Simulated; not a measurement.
# RhSb (rocksalt): a single-point run

The task is a single-point run on RhSb (rocksalt). The structure is shown as the input types it.

Program: an electronic-structure code. Level of theory: DFT r2SCAN, scalar-relativistic, plane waves, PAW. These are calculated values, not measurements.

1 further run of the same task is left out (it didn't finish). Runs told in other sessions of the task aren't counted.

## (1) The structure to begin with

Symmetry: Fm-3m, No. 225, cubic system. The conventional cell has a = 5.385 Å, b = 5.385 Å, c = 5.385 Å, α = 90.00°, β = 90.00°, γ = 90.00°. Rh (site symmetry m-3m) has 6 Sb at 2.69 Å in its first shell of neighbours. Sb (site symmetry m-3m) has 6 Rh at 2.69 Å in its first shell of neighbours.

Structure file:

```xyz
2
Lattice="0.0000 2.6927 2.6927 2.6927 0.0000 2.6927 2.6927 2.6927 0.0000" Properties=species:S:1:pos:R:3 pbc="T T T"
Rh    2.6927    2.6927    2.6927
Sb    0.0000    0.0000    0.0000
```

## (2) Running it

Contents of input.yaml:

```yaml
crystal:
  lattice:
    - [0.0, 2.6926788279, 2.6926788279]
    - [2.6926788279, 0.0, 2.6926788279]
    - [2.6926788279, 2.6926788279, 0.0]
  atoms:
    - { symbol: Rh, position: [0.5, 0.5, 0.5] }
    - { symbol: Sb, position: [0.0, 0.0, 0.0] }
basis:
  ecutwfc: 500
  ecutrho_ratio: 4
kpoints:
  mp_grid: { grid: [12, 12, 12] }
hamiltonian:
  xc: r2scan
scf:
  occupations: { method: fermi_dirac, width: 5.0 }
  max_iter: 75
output:
  forces: true
  stress: true
```

The run is started by

```bash
dft run input.yaml --threads 2 --pin off --max-ram 2662MiB --backend cpu --events-out ev --progress --plain --runs-dir out
```

The log of the run:

```text
Warning: RAYON_NUM_THREADS=2 ignored (pool sized by the plan → 2); use --threads N
band count auto-derived: 95 (N_el = 32.0; filled up to band 16; 20 by the electrons, moments and atoms)
Engine: dft, aarch64-unknown-linux-gnu
Pseudopotentials: kind: paw
Pseudopotential: Rh, paw, valence charge 17, recommended cutoff 500 eV (meta_gga), Rh.paw
Pseudopotential: Sb, paw, valence charge 15, recommended cutoff 500 eV (meta_gga), Sb.paw
Functional definition: r2SCAN
  parameter k0 = 0.174
  parameter k1 = 0.065
  parameter a1 = 4.9479
  exchange = r2scan_x(k0 = k0, k1 = k1, a1 = a1)
  correlation = r2scan_c
Crystal: 2 atoms, lattice volume = 39.047 Å³
Basis set: ecut = 500 eV, 965 PW (Γ), exchange–correlation on 120×120×120 points (64 copies of the dense FFT grid, shifted against one another)
Bands: 95, of which v1, the nominal top of the filled ones, is band 16 counted from 1 (15 counted from 0)
Symmetry: 48 space group operations
Space group: Fm-3m (ITA 225), of the structure as read, at distance tolerance 3.4e-5 Å
k-points: 72 of 1728
Non-local potential: Rh, projectors of the file, l = 0: 3, l = 1: 2, l = 2: 2, l = 3: 1
Non-local potential: Sb, projectors of the file, l = 0: 2, l = 1: 2, l = 2: 2, l = 3: 2
PAW form: soft (Blöchl's): semilocal exchange-correlation on the pseudo side does not see the compensation charge
PAW frozen core: Rh, regenerated for the run's functional (the file was generated under x = pbe(κ = 0.804, μ = 0.2195149727645171), c = pbe(β = 0.06672455060314922))
PAW frozen core: Sb, regenerated for the run's functional (the file was generated under x = pbe(κ = 0.804, μ = 0.2195149727645171), c = pbe(β = 0.06672455060314922))
PAW one-centre angular grid: Rh, 590 points (default); XC on 160 Gauss nodes
PAW one-centre angular grid: Sb, 590 points (default); XC on 160 Gauss nodes
Initial density: superposition of atomic densities (neutral atoms: chi_scale 0, normalization atom), corrected by the library's trained network
Initial wavefunctions: pseudopotential atomic-orbital guess
Functional: x = r2scan, c = r2scan; τ floored in thin density (d = 2e-4 eV/Å³)
SCF iter   1: F=—  HF=-12962.290054 eV  |F-HF|=—  |Δ(HF+E_count)|=         —  Δρ=1.03e-1  dr2=6.64e0  dr2_τ=2.12e-1  ethr=1.77e-3  ⟨swp⟩=9.2  Hψ=36708  notcnv=0
preconditioner: auto → Kerker (q_TF=auto, 2.639 Å⁻¹)  [metal: Δε(μ)=0.098 eV  Ē_g=51.006 eV  σ=5.000 eV  W_gap=0.00  n_scr=14 (ndim 8)  ℏωp=22.3 eV  f_vac=0.000  D(μ)=1.10/eV (n_scr^D=8)]
SCF iter   2: F=—  HF=-12960.963707 eV  |F-HF|=—  |Δ(HF+E_count)|=    1.33e0  Δρ=3.58e-2  dr2=6.71e-1  dr2_τ=8.58e-2  ethr=1.77e-3  ⟨swp⟩=1.0  Hψ=7920  notcnv=0
SCF iter   3: F=—  HF=-12960.887530 eV  |F-HF|=—  |Δ(HF+E_count)|=   7.62e-2  Δρ=1.68e-2  dr2=9.19e-2  dr2_τ=4.85e-3  ethr=1.77e-3  ⟨swp⟩=1.1  Hψ=7852  notcnv=0
SCF iter   4: F=—  HF=-12960.894484 eV  |F-HF|=—  |Δ(HF+E_count)|=   6.95e-3  Δρ=2.83e-3  dr2=1.79e-3  dr2_τ=3.16e-4  ethr=2.87e-4  ⟨swp⟩=2.1  Hψ=9584  notcnv=0
SCF iter   5: F=—  HF=-12960.897492 eV  |F-HF|=—  |Δ(HF+E_count)|=   3.01e-3  Δρ=1.01e-3  dr2=5.07e-4  dr2_τ=2.69e-5  ethr=5.60e-6  ⟨swp⟩=2.3  Hψ=12904  notcnv=0
SCF iter   6: F=—  HF=-12960.897793 eV  |F-HF|=—  |Δ(HF+E_count)|=   3.01e-4  Δρ=2.44e-4  dr2=2.84e-5  dr2_τ=2.08e-6  ethr=1.59e-6  ⟨swp⟩=2.3  Hψ=11238  notcnv=0
SCF iter   7: F=—  HF=-12960.897808 eV  |F-HF|=—  |Δ(HF+E_count)|=   1.48e-5  Δρ=6.99e-5  dr2=2.31e-6  dr2_τ=6.74e-8  ethr=8.88e-8  ⟨swp⟩=2.5  Hψ=12194  notcnv=0
SCF iter   8: F=—  HF=-12960.897810 eV  |F-HF|=—  |Δ(HF+E_count)|=   2.25e-6  Δρ=2.32e-5  dr2=1.75e-7  dr2_τ=2.46e-8  ethr=7.23e-9  ⟨swp⟩=2.5  Hψ=11721  notcnv=0
SCF iter   9: F=-12960.897810 eV  HF=-12960.897810 eV  |F-HF|=7.86e-9  |Δ(HF+E_count)|=   1.04e-7  Δρ=5.09e-6  dr2=5.95e-9  dr2_τ=5.46e-10  ethr=3.13e-10  ⟨swp⟩=3.4  Hψ=12087  notcnv=0
SCF 1 converged in 9 iterations: F = -12960.897810 eV  dr2 = 5.95e-9
SCF converged after 9 iterations
Free energy (F): -12960.897810 eV
Harris-Foulkes:  -12960.897810 eV  (|F-HF|=7.86e-9)
Internal energy: -12876.175598 eV  (E = F + TS)
E sigma→0 (E₀):  -12918.536704 eV
Entropy (-TS):   -84.722212 eV (-42361.106 meV/atom)
Fermi energy:    15.993989 eV
--- Per-component energies (eV) ---
  E_band       = -287.808114
  E_kinetic    = 802.459762
  E_local      = -3276.547594  (includes V_loc(G=0)·N_el)
  E_nonlocal   = 726.354482
  E_hartree    = 1313.614365
  E_xc         = -340.869357
  E_vxc        = -411.312730  (∫ρ·V_xc dr)
  E_paw        = -8207.684666  (= ΣΔE_a)
  E_vpaw       = -783.361055  (= ΣTr[D̂ρ^β])
  E_aug_tail   = 0.000680  (compensation charges beyond the density's cutoff)
  E_vtau       = 27.366381  (kinetic-family band-sum trace: ∫τ·v_τ [+ j·A + Jᵃ·Aᵃ] dr)
  E_ewald      = -3893.639347
  E_core_change = 0.136078  (= ΣΔE_core)
  E_smearing   = -84.722212  (= −TS)
  E_closure    = 0.000000  (closes the sum)
  Σ components = -12960.897810   (vs F -12960.897810, Δ=0.00e0)
--- Forces (eV/Å), atoms counted from 1 ---
  atom   1  Rh     0.00000000    -0.00000000    -0.00000000
  atom   2  Sb    -0.00000000     0.00000000     0.00000000
  max |Σ_I F_I| component: 1.43e-28 eV/Å
--- Stress (GPa, compression-positive) ---
      116.699107      -0.000000       0.000000
        0.000000     116.699107      -0.000000
        0.000000       0.000000     116.699107
  P = ⅓ Tr σ = 116.6991 GPa (1166.991 kbar)
```

It took 28 s on 2 threads of Arm Neoverse N1, shared host; peak memory 0.61 GiB.

## (3) A second look at the input

The program finished normally. It gives a pressure of 117 GPa, which is large; a structure far from rest gives such values too, whatever the setting.

Look at the input: scf.occupations.method is fermi_dirac; scf.occupations.width is 5.0. Occupations are smeared over electronvolts, wider than many features of the bands. A Fermi-Dirac width of 5 eV is an electron temperature of 58000 K.

The test: set scf.occupations.method to gaussian and scf.occupations.width to 0.05.

## (4) A check with that setting changed

Other changes include scf.max_iter, output requests.

input.yaml, as its differences from that of step 2:

```diff
@@ -16,4 +16,3 @@
 scf:
-  occupations: { method: fermi_dirac, width: 5.0 }
-  max_iter: 75
+  occupations: { method: gaussian, width: 0.05 }
 output:
@@ -21 +20,2 @@
   stress: true
+  eigenvalues: true
```

The run is started by

```bash
dft run input.yaml --threads 2 --pin off --max-ram 2662MiB --backend cpu --events-out ev --progress --plain --runs-dir out
```

The main lines of its log:

```text
[...]
Basis set: ecut = 500 eV, 965 PW (Γ), exchange–correlation on 120×120×120 points (64 copies of the dense FFT grid, shifted against one another)
[...]
k-points: 72 of 1728
[...]
SCF iter   1: F=—  HF=-12914.615600 eV  |F-HF|=—  |Δ(HF+E_count)|=         —  Δρ=9.36e-3  dr2=2.05e-2  dr2_τ=2.23e-2  ethr=1.77e-3  ⟨swp⟩=5.9  Hψ=6689  notcnv=0
preconditioner: auto → Kerker (q_TF=auto, 2.639 Å⁻¹)  [metal: Δε(μ)=0.031 eV  Ē_g=8.634 eV  σ=0.050 eV  W_gap=0.32  n_scr=14 (ndim 8)  ℏωp=22.2 eV  f_vac=0.000  D(μ)=2.35/eV (n_scr^D=26)]
SCF iter   2: F=—  HF=-12914.650230 eV  |F-HF|=—  |Δ(HF+E_count)|=   3.46e-2  Δρ=6.19e-3  dr2=4.57e-3  dr2_τ=5.78e-4  ethr=6.40e-5  ⟨swp⟩=2.0  Hψ=2794  notcnv=0  defer=14
[...]
SCF iter   6: F=—  HF=-12914.651355 eV  |F-HF|=—  |Δ(HF+E_count)|=   7.11e-7  Δρ=5.96e-5  dr2=1.79e-6  dr2_τ=1.56e-7  ethr=3.26e-8  ⟨swp⟩=2.0  Hψ=1932  notcnv=0  defer=14
SCF iter   7: F=-12914.651355 eV  HF=-12914.651355 eV  |F-HF|=5.08e-8  |Δ(HF+E_count)|=   1.56e-7  Δρ=1.07e-5  dr2=5.91e-8  dr2_τ=4.27e-10  ethr=3.13e-10  ⟨swp⟩=4.3  Hψ=6152  notcnv=0
[...]
SCF converged after 7 iterations
Free energy (F): -12914.651355 eV
[...]
E sigma→0 (E₀):  -12914.649902 eV
[...]
Fermi energy:    15.642946 eV
[...]
  P = ⅓ Tr σ = 0.0015 GPa (0.015 kbar)
[...]
```

Run time: 6.2 s. Hardware: 2 threads of Arm Neoverse N1, shared host; peak memory 0.48 GiB.

```csv
run,ending,energy change,pressure (GPa),gap (eV),force (eV/Å),cycles,time
first try,converged,-1.94 eV/atom (σ→0),116.7,0.00,0.00,9,28 s
second try,converged,0,0.0,0.00,0.00,7,6.2 s
```

## (5) Results

```
                           quantity                      value
                          first try    converged, 9 SCF cycles
                 fault in the input      smearing far too wide
                         second try    converged, 7 SCF cycles
energy (zero set by the potentials)             -12914.6514 eV
                           pressure                   0.00 GPa
                    gap on the mesh  none (metal on this mesh)
                      largest force                 0.000 eV/Å
```

Both runs converge, but the first lies -1.94 eV/atom from the second (σ→0 energies, a poor extrapolation at such a width); in the second, the pressure goes from 116.7 to 0.0 GPa. The second, on usual settings, is the one to trust of the two, though its own convergence isn't tested here. The reference has no spin polarisation; with Rh present, a magnetic state may lie lower.
